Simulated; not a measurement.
# 6 H2O + 1 NH3 in a periodic box: molecular dynamics

The plan is to see how the packed molecules move, order and perhaps react. The start is relaxed first. Runs: 300 steps of 0.5 fs under a Langevin thermostat at 400 K; 400 steps of 0.5 fs under a Langevin thermostat at 400 K. The molecules were packed at random to 1.186 g/cm³.

All numbers below are computed with an electronic-structure code (DFT PBE, plane waves, PAW, scalar-relativistic, no spin polarisation).

### 1 Starting point

The cell holds 22 atoms (H15NO6): a = 5.596 Å, b = 5.596 Å, c = 5.596 Å, α = 90.00°, β = 90.00°, γ = 90.00°.

The coordinates stand in the first input below.

### 2 Relaxing the start

input.yaml

```yaml
accuracy: low
crystal:
  lattice:
    - [5.595575, 0.0, 0.0]
    - [0.0, 5.595575, 0.0]
    - [0.0, 0.0, 5.595575]
  atoms:
    - { symbol: O, position: [0.6345271, 0.3922964, 0.8889667] }
    - { symbol: H, position: [0.7230284, 0.516908, 0.8077184] }
    - { symbol: H, position: [0.70716, 0.3848726, 1.0459099] }
    - { symbol: O, position: [0.2370932, 0.2110658, 0.1503895] }
    - { symbol: H, position: [0.326122, 0.0823652, 0.2243615] }
    - { symbol: H, position: [0.2083142, 0.3220235, 0.280089] }
    - { symbol: O, position: [0.1809437, 0.6754068, 0.2967315] }
    - { symbol: H, position: [0.322779, 0.6519447, 0.3931374] }
    - { symbol: H, position: [0.2358998, 0.650154, 0.1345467] }
    - { symbol: O, position: [0.7230198, 0.940768, 0.7979087] }
    - { symbol: H, position: [0.5680256, 0.9999559, 0.7485591] }
    - { symbol: H, position: [0.701005, 0.8996371, 0.9645983] }
    - { symbol: O, position: [0.7082528, 0.0491886, 0.3900085] }
    - { symbol: H, position: [0.6168456, 0.1482897, 0.2814475] }
    - { symbol: H, position: [0.6637233, -0.1123945, 0.3467666] }
    - { symbol: O, position: [1.0148977, 0.2603288, 0.679768] }
    - { symbol: H, position: [0.9040607, 0.3400361, 0.573355] }
    - { symbol: H, position: [1.0058944, 0.0940057, 0.6326788] }
    - { symbol: "N", position: [0.3206914, 0.6381148, 0.7179929] }
    - { symbol: H, position: [0.2894366, 0.8161003, 0.7370777] }
    - { symbol: H, position: [0.1577883, 0.5576585, 0.7149451] }
    - { symbol: H, position: [0.4016941, 0.5837246, 0.8712906] }
basis:
  ecutwfc: 420.0
kpoints:
  mp_grid: { grid: [1, 1, 1] }
hamiltonian:
  xc: pbe
scf:
  occupations: { method: fermi_dirac, width: 0.02 }
  lower_state_search: "off"
relax:
  f_tol: 0.3
  max_steps: 15
  adjacent_minimum: "off"
output:
  write_density: true
  write_potential: true
  elf: true
  volumetric_format: npy
```

Started as:

```
$ dft run input.yaml --threads 1 --pin off --max-ram 3072MiB --backend cpu --events-out ev --progress --plain --runs-dir out
```

What it wrote, cut to the lines that bear on the results:

```text
Warning: RAYON_NUM_THREADS=1 ignored (pool sized by the plan → 1); use --threads N
[...]
Pseudopotentials: kind: paw
Pseudopotential: O, paw, valence charge 6, recommended cutoff 420 eV (normal), O.paw
Pseudopotential: H, paw, valence charge 1, recommended cutoff 420 eV (normal), H.paw
Pseudopotential: N, paw, valence charge 5, recommended cutoff 420 eV (normal), N.paw
Functional definition: PBE
[...]
Crystal: 22 atoms, lattice volume = 175.200 Å³
Basis set: ecut = 420 eV, 3407 PW (Γ), exchange–correlation on 80×80×80 points (8 copies of the dense FFT grid, shifted against one another)
Bands: 50, of which v1, the nominal top of the filled ones, is band 28 counted from 1 (27 counted from 0)
Symmetry: 1 space group operations
Space group: P1 (ITA 1), of the structure as read, at distance tolerance 5.6e-5 Å
k-points: 1
[...]
SCF iter   1: F=—  HF=-4025.599379 eV  |F-HF|=—  |Δ(HF+E_count)|=         —  Δρ=7.61e-3  dr2=1.11e-1  ethr=1.77e-3  ⟨swp⟩=6.0  Hψ=237  notcnv=0  defer=9
[...]
relax step   1: F+E_penalty+E_count = -4025.55992377 eV  Δ(F+E_penalty+E_count) = +0.000e0 eV  max|allowed force component| = 1.988e0 eV/Å  Δτ_max = 0.0000 Å  (6 SCF iters, dr2 threshold 1.00e-4 eV, accepted)
[...]
relax step   4: F+E_penalty+E_count = -4028.16245932 eV  Δ(F+E_penalty+E_count) = -7.044e-1 eV  max|allowed force component| = 1.553e0 eV/Å  Δτ_max = 0.1950 Å  (7 SCF iters, dr2 threshold 1.00e-4 eV, accepted)
[...]
relax step   5: F+E_penalty+E_count = -4028.80040416 eV  Δ(F+E_penalty+E_count) = -6.379e-1 eV  max|allowed force component| = 1.077e0 eV/Å  Δτ_max = 0.1949 Å  (7 SCF iters, dr2 threshold 1.00e-4 eV, accepted)
[...]
```

### 3 The log goes on: start relaxed

Output, continued:

```text
relax step   6: F+E_penalty+E_count = -4029.17201583 eV  Δ(F+E_penalty+E_count) = -3.716e-1 eV  max|allowed force component| = 5.954e-1 eV/Å  Δτ_max = 0.1948 Å  (6 SCF iters, dr2 threshold 1.00e-4 eV, accepted)
preconditioner: auto → Resta (q_TF=auto, 2.256 Å⁻¹)  ε∞=2.3  [insulator: Δε(μ)=4.442 eV  Ē_g=18.237 eV  σ=0.020 eV  W_gap=1.00  n_scr=32 (ndim 8)  ℏωp=21.0 eV  f_vac=0.156  D(μ)=0.00/eV (n_scr^D=0)  ε∞_Penn≈2.3]
relax step   7: F+E_penalty+E_count = -4029.44530176 eV  Δ(F+E_penalty+E_count) = -2.733e-1 eV  max|allowed force component| = 8.046e-1 eV/Å  Δτ_max = 0.1950 Å  (7 SCF iters, dr2 threshold 1.00e-4 eV, accepted)
preconditioner: auto → Resta (q_TF=auto, 2.256 Å⁻¹)  ε∞=2.3  [insulator: Δε(μ)=4.534 eV  Ē_g=18.312 eV  σ=0.020 eV  W_gap=1.00  n_scr=32 (ndim 8)  ℏωp=21.0 eV  f_vac=0.155  D(μ)=0.00/eV (n_scr^D=0)  ε∞_Penn≈2.3]
relax step   8: F+E_penalty+E_count = -4029.58391015 eV  Δ(F+E_penalty+E_count) = -1.386e-1 eV  max|allowed force component| = 4.548e-1 eV/Å  Δτ_max = 0.2000 Å  (6 SCF iters, dr2 threshold 1.00e-4 eV, accepted)
preconditioner: auto → Resta (q_TF=auto, 2.256 Å⁻¹)  ε∞=2.3  [insulator: Δε(μ)=4.524 eV  Ē_g=18.322 eV  σ=0.020 eV  W_gap=1.00  n_scr=32 (ndim 8)  ℏωp=21.0 eV  f_vac=0.155  D(μ)=0.00/eV (n_scr^D=0)  ε∞_Penn≈2.3]
relax step   9: F+E_penalty+E_count = -4029.65367818 eV  Δ(F+E_penalty+E_count) = -6.977e-2 eV  max|allowed force component| = 3.364e-1 eV/Å  Δτ_max = 0.2000 Å  (8 SCF iters, accepted)
preconditioner: auto → Resta (q_TF=auto, 2.256 Å⁻¹)  ε∞=2.3  [insulator: Δε(μ)=4.487 eV  Ē_g=18.310 eV  σ=0.020 eV  W_gap=1.00  n_scr=32 (ndim 8)  ℏωp=21.0 eV  f_vac=0.157  D(μ)=0.00/eV (n_scr^D=0)  ε∞_Penn≈2.3]
relax step  10: F+E_penalty+E_count = -4029.70136023 eV  Δ(F+E_penalty+E_count) = -4.768e-2 eV  max|allowed force component| = 7.094e-1 eV/Å  Δτ_max = 0.1970 Å  (7 SCF iters, accepted)
preconditioner: auto → Resta (q_TF=auto, 2.256 Å⁻¹)  ε∞=2.3  [insulator: Δε(μ)=4.484 eV  Ē_g=18.334 eV  σ=0.020 eV  W_gap=1.00  n_scr=32 (ndim 8)  ℏωp=21.0 eV  f_vac=0.163  D(μ)=0.00/eV (n_scr^D=0)  ε∞_Penn≈2.3]
relax step  11: F+E_penalty+E_count = -4029.73183865 eV  Δ(F+E_penalty+E_count) = -3.048e-2 eV  max|allowed force component| = 1.601e-1 eV/Å  Δτ_max = 0.2000 Å  (6 SCF iters, dr2 threshold 1.00e-4 eV, accepted)
preconditioner: auto → Resta (q_TF=auto, 2.256 Å⁻¹)  ε∞=2.3  [insulator: Δε(μ)=4.453 eV  Ē_g=18.313 eV  σ=0.020 eV  W_gap=1.00  n_scr=32 (ndim 8)  ℏωp=21.0 eV  f_vac=0.155  D(μ)=0.00/eV (n_scr^D=0)  ε∞_Penn≈2.3]
relax step  12: F+E_penalty+E_count = -4029.73184345 eV  Δ(F+E_penalty+E_count) = -4.801e-6 eV  max|allowed force component| = 1.589e-1 eV/Å  Δτ_max = 0.0000 Å  (5 SCF iters, accepted)
NSCF: frozen V_eff on 1 k-points
the band table was solved once a step of the walk had ended and its energy, with any forces and stress, was formed, with the checks that follow a solve (291 applications of the Hamiltonian). They found nothing against the state; the energy, forces and stress were not computed again (output.eigenvalues in the input reference)
Free energy (F): -4029.731843 eV
Harris-Foulkes:  -4029.731843 eV  (|F-HF|=8.89e-10)
Internal energy: -4029.731843 eV  (E = F + TS)
E sigma→0 (E₀):  -4029.731843 eV
Fermi energy:    0.923242 eV
--- Per-component energies (eV) ---
  E_band       = -478.158456
  E_kinetic    = 1394.820226
  E_local      = -3821.454149  (includes V_loc(G=0)·N_el)
  E_nonlocal   = 360.589311
  E_hartree    = 1323.345124
  E_xc         = -633.934899
[...]
  E_vxc        = -810.109028  (∫ρ·V_xc dr)
  E_paw        = -1088.327406  (= ΣΔE_a)
  E_vpaw       = -248.691502  (= ΣTr[D̂ρ^β])
  E_aug_tail   = -0.003298  (compensation charges beyond the density's cutoff)
  E_ewald      = -1564.766752
  E_smearing   = -0.000000  (= −TS)
  E_closure    = -0.000000  (closes the sum)
  Σ components = -4029.731843   (vs F -4029.731843, Δ=0.00e0)
--- Forces (eV/Å), atoms counted from 1 ---
  atom   1  O      0.01953492    -0.13226532     0.12352520
  atom   2  H      0.05684099     0.02692517    -0.02681165
  atom   3  H     -0.05002284     0.15886591    -0.03609117
  atom   4  O     -0.01741426    -0.02857935     0.00842051
  atom   5  H      0.03863869    -0.02131952    -0.01560947
  atom   6  H     -0.02428677     0.03340273     0.03973109
  atom   7  O      0.07190558     0.02749814     0.09436632
  atom   8  H     -0.06743018    -0.00219364    -0.09309231
  atom   9  H      0.01565128     0.04098352    -0.01238069
  atom  10  O     -0.11757004    -0.04018387     0.06529711
  atom  11  H      0.06832680    -0.02080562     0.02919595
  atom  12  H      0.00030267    -0.03806396    -0.07995926
  atom  13  O     -0.05919074    -0.15480463    -0.01512002
  atom  14  H      0.04061419     0.00224291     0.00857064
  atom  15  H     -0.00237135     0.13032348    -0.01361606
  atom  16  O      0.04072993    -0.00884438    -0.04212945
  atom  17  H      0.00293699     0.02448948     0.01856654
  atom  18  H     -0.00609083     0.01661240    -0.01385178
  atom  19  N      0.06437389    -0.04753662     0.08303306
  atom  20  H     -0.00839634    -0.05224562    -0.06056240
  atom  21  H      0.02608103     0.01453983     0.01800005
  atom  22  H     -0.09317151     0.07095858    -0.07948986
  max |Σ_I F_I| component: 7.88e-6 eV/Å
--- Band table (eV) ---
  k-point 0: bands = ["-20.8964", "-20.3627", "-20.0099", "-19.9305", "-19.8102", "-19.5636", "-16.0598", "-8.6115", "-8.4745", "-7.9846", "-7.8379", "-7.4940", "-7.4322", "-6.2372", "-6.1243", "-5.3834", "-4.9795", "-4.8254", "-4.1251", "-4.0137", "-3.8965", "-2.6811", "-2.6560", "-2.3985", "-2.1806", "-1.9784", "-1.8287", "-1.3029", "3.1494", "6.5011", "6.9596", "7.5575", "7.8250", "7.9543", "8.6534", "9.0987", "9.4134", "9.5789", "10.2118", "10.5851", "10.7596", "10.8305", "10.8724", "11.3458", "11.4812", "11.9278", "12.0536", "12.3774", "12.8666", "12.9834"]
--- Relaxed structure (12 steps of the walk, 12 accepted, 0 SCFs on fresh bases) ---
  F+E_penalty+E_count = -4029.73184345 eV   max|allowed force component| = 1.589e-1 eV/Å
  atoms:
    - { symbol: O, position: [0.652666050790563, 0.4974949093289157, 1.0391312415996095] }
    - { symbol: H, position: [0.7955181744563335, 0.5858109105134068, 0.994202371803191] }
    - { symbol: H, position: [0.7070380387839589, 0.340667621080236, 1.0907563548329975] }
    - { symbol: O, position: [0.25384644908206405, 0.17718126433345066, 0.1519301860902888] }
    - { symbol: H, position: [0.18075382872422222, 0.015515933425731793, 0.14885121241206967] }
    - { symbol: H, position: [0.18641830069101722, 0.23596717141681364, 0.3060413154317994] }
    - { symbol: O, position: [0.09290793902065025, 0.7340219082635293, 0.2587743705373147] }
    - { symbol: H, position: [0.20202792996800573, 0.7245890160109669, 0.4019999371593284] }
    - { symbol: H, position: [0.15106998215958772, 0.6038345000001814, 0.15960972668007556] }
    - { symbol: O, position: [0.8679947080369554, 0.9214760530049403, 0.8449179361022091] }
    - { symbol: H, position: [0.7264152065570931, 0.9295044784662146, 0.7435383920899302] }
    - { symbol: H, position: [0.8110059584738903, 0.9680253839763441, 1.005559997433381] }
    - { symbol: O, position: [0.6662572085139297, 0.03784440142621447, 0.30762275753311147] }
    - { symbol: H, position: [0.4985076684899915, 0.08407448358710509, 0.25748443681296806] }
    - { symbol: H, position: [0.6665666749801441, -0.13541037374757675, 0.33087647086316946] }
    - { symbol: O, position: [1.0051355087050882, 0.29272863811713684, 0.5609776090841995] }
    - { symbol: H, position: [0.8631992854108766, 0.23729528155600635, 0.47269275924914445] }
    - { symbol: H, position: [1.010074490730512, 0.17332820745125865, 0.6901900926540614] }
    - { symbol: N, position: [0.3396474865070034, 0.6854858711517616, 0.6761288364578034] }
    - { symbol: H, position: [0.30681662380865005, 0.8270396808494309, 0.7872039253986904] }
    - { symbol: H, position: [0.19276653912489916, 0.5764957950036237, 0.693433725045517] }
    - { symbol: H, position: [0.4745686469845637, 0.5894794647843072, 0.7563237447291398] }
```

It took 18 s on 1 thread of Arm Neoverse V1, shared host; peak memory 0.31 GiB.

Step by step:

| step | energy from step 1 (eV/cell) | largest force component (eV/Å) |
| --- | --- | --- |
| 1 | 0.0000 | 1.9879 |
| 2 | -1.0809 | 1.2722 |
| 3 | -1.8982 | 1.6403 |
| 4 | -2.6025 | 1.5530 |
| 5 | -3.2405 | 1.0773 |
| 6 | -3.6121 | 0.5954 |
| 7 | -3.8854 | 0.8046 |
| 8 | -4.0240 | 0.4548 |
| 9 | -4.0938 | 0.3364 |
| 10 | -4.1414 | 0.7094 |
| 11 | -4.1719 | 0.1601 |
| 12 | -4.1719 | 0.1589 |

Step 1 is the start. Step 12 solves the same geometry again.

Largest move: H2, 1.18 Å.

### 4 Run 1

300 steps of 0.5 fs under a Langevin thermostat at 400 K, from the relaxed start.

input.yaml

```yaml
accuracy: low
crystal:
  lattice:
    - [5.595575, 0.0, 0.0]
    - [0.0, 5.595575, 0.0]
    - [0.0, 0.0, 5.595575]
  atoms:
    - { symbol: O, position: [0.65266605, 0.49749491, 1.03913124] }
    - { symbol: H, position: [0.79551817, 0.58581091, 0.99420237] }
    - { symbol: H, position: [0.70703804, 0.34066762, 1.09075635] }
    - { symbol: O, position: [0.25384645, 0.17718126, 0.15193019] }
    - { symbol: H, position: [0.18075383, 0.01551593, 0.14885121] }
    - { symbol: H, position: [0.1864183, 0.23596717, 0.30604132] }
    - { symbol: O, position: [0.09290794, 0.73402191, 0.25877437] }
    - { symbol: H, position: [0.20202793, 0.72458902, 0.40199994] }
    - { symbol: H, position: [0.15106998, 0.6038345, 0.15960973] }
    - { symbol: O, position: [0.86799471, 0.92147605, 0.84491794] }
    - { symbol: H, position: [0.72641521, 0.92950448, 0.74353839] }
    - { symbol: H, position: [0.81100596, 0.96802538, 1.00556] }
    - { symbol: O, position: [0.66625721, 0.0378444, 0.30762276] }
    - { symbol: H, position: [0.49850767, 0.08407448, 0.25748444] }
    - { symbol: H, position: [0.66656667, -0.13541037, 0.33087647] }
    - { symbol: O, position: [1.00513551, 0.29272864, 0.56097761] }
    - { symbol: H, position: [0.86319929, 0.23729528, 0.47269276] }
    - { symbol: H, position: [1.01007449, 0.17332821, 0.69019009] }
    - { symbol: "N", position: [0.33964749, 0.68548587, 0.67612884] }
    - { symbol: H, position: [0.30681662, 0.82703968, 0.78720393] }
    - { symbol: H, position: [0.19276654, 0.5764958, 0.69343373] }
    - { symbol: H, position: [0.47456865, 0.58947946, 0.75632374] }
basis:
  ecutwfc: 420.0
kpoints:
  mp_grid: { grid: [1, 1, 1] }
hamiltonian:
  xc: pbe
scf:
  occupations: { method: fermi_dirac, width: 0.02 }
  lower_state_search: "off"
md:
  timestep: 0.5
  n_steps: 300
  ensemble: nvt_langevin
  temperature: 400.0
  initial_velocities: maxwell_boltzmann
  seed: 593573
  friction: 0.02
```

Started as:

```
$ dft run input.yaml --threads 1 --pin off --max-ram 3072MiB --backend cpu --events-out ev --progress --plain --runs-dir out
```

What it wrote, cut to the lines that bear on the results:

```text
Warning: md: disabling space-group detection — thermal motion breaks the input geometry's symmetry, so no spatial operation reduces the k-mesh or symmetrises the density; time reversal is kept, so that k and −k are solved as one point where they differ and the mesh holds both, and exact [...]
Warning: RAYON_NUM_THREADS=1 ignored (pool sized by the plan → 1); use --threads N
[...]
[... 3 set-up lines as earlier in the session ...]
[...]
md step     3: t =     1.50 fs  T =   311.1 K  F+E_penalty+E_count = -4029.54517063 eV  E_kin = 0.884753 eV  (8 SCF iters)
[...]
md step     6: t =     3.00 fs  T =   279.9 K  F+E_penalty+E_count = -4029.35115891 eV  E_kin = 0.796010 eV  (6 SCF iters)
[...]
md step     9: t =     4.50 fs  T =   285.1 K  F+E_penalty+E_count = -4029.32122183 eV  E_kin = 0.810620 eV  (6 SCF iters)
[...]
md step    11: t =     5.50 fs  T =   252.4 K  F+E_penalty+E_count = -4029.24716448 eV  E_kin = 0.717794 eV  (6 SCF iters)
md step    12: t =     6.00 fs  T =   230.6 K  F+E_penalty+E_count = -4029.19997868 eV  E_kin = 0.655754 eV  (6 SCF iters)
```

(Continued in part 2 of 3.)
